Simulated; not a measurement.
# InGaAsP: the cost of one run

Computed with an electronic-structure code (DFT PBE, scalar-relativistic, plane waves, PAW, unless a step's input says otherwise).

## 1. Starting point

The structure is trigonal, space group R3m (No. 160). Conventional cell: a = 4.059 Å, b = 4.059 Å, c = 19.880 Å, α = 90.00°, β = 90.00°, γ = 120.00°. In (site symmetry 3m) is surrounded by 1 P at 2.44 Å and 3 As at 2.50 Å. Ga (site symmetry 3m) has 3 P at 2.47 Å and 1 As at 2.53 Å as nearest neighbours. P (site symmetry 3m) has 1 In at 2.44 Å and 3 Ga at 2.47 Å as nearest neighbours. As (site symmetry 3m) is surrounded by 3 In at 2.50 Å and 1 Ga at 2.53 Å.

Coordinates:

```xyz
4
Lattice="2.0293 1.1716 6.6268 -2.0293 1.1716 6.6268 0.0000 -2.3432 6.6268" Properties=species:S:1:pos:R:3 pbc="T T T"
In    0.0000    0.0000    9.8907
Ga    0.0000    0.0000    0.0486
P     0.0000    0.0000    7.4548
As    0.0000    0.0000   17.3967
```

This is a trial structure built by rule; it need not be a known or stable form of this composition.

(A quick probe on a coarse mesh, which set the mesh and smearing, is not shown.)

## 3. Coarse relaxation

input.yaml

```yaml
crystal:
  lattice:
    - [2.0292762768, 1.1716032047, 6.6268082153]
    - [-2.0292762768, 1.1716032047, 6.6268082153]
    - [0.0, -2.3432064093, 6.6268082153]
  atoms:
    - { symbol: In, position: [0.49750896, 0.49750896, 0.49750896] }
    - { symbol: Ga, position: [0.0024443, 0.0024443, 0.0024443] }
    - { symbol: P, position: [0.37498022, 0.37498022, 0.37498022] }
    - { symbol: As, position: [0.87506653, 0.87506653, 0.87506653] }
basis:
  ecutwfc: 420
kpoints:
  mp_grid: { grid: [6, 6, 6] }
hamiltonian:
  xc: pbe
scf:
  occupations: { method: gaussian, width: 0.1 }
output:
  forces: true
  stress: true
  eigenvalues: true
relax:
  adjacent_minimum: "off"
  f_tol: 0.05
  max_steps: 80
  cell: { stress_tol: 0.5 }
```

Run with:

```
$ dft run input.yaml --threads 2 --pin off --max-ram 7168MiB --backend cpu --events-out ev --progress --plain --runs-dir out
```

What time and memory should one allow on 2 threads of Intel Xeon Platinum 8488C (Sapphire Rapids), shared host?

About 13 s, with a peak of 0.5 GiB.
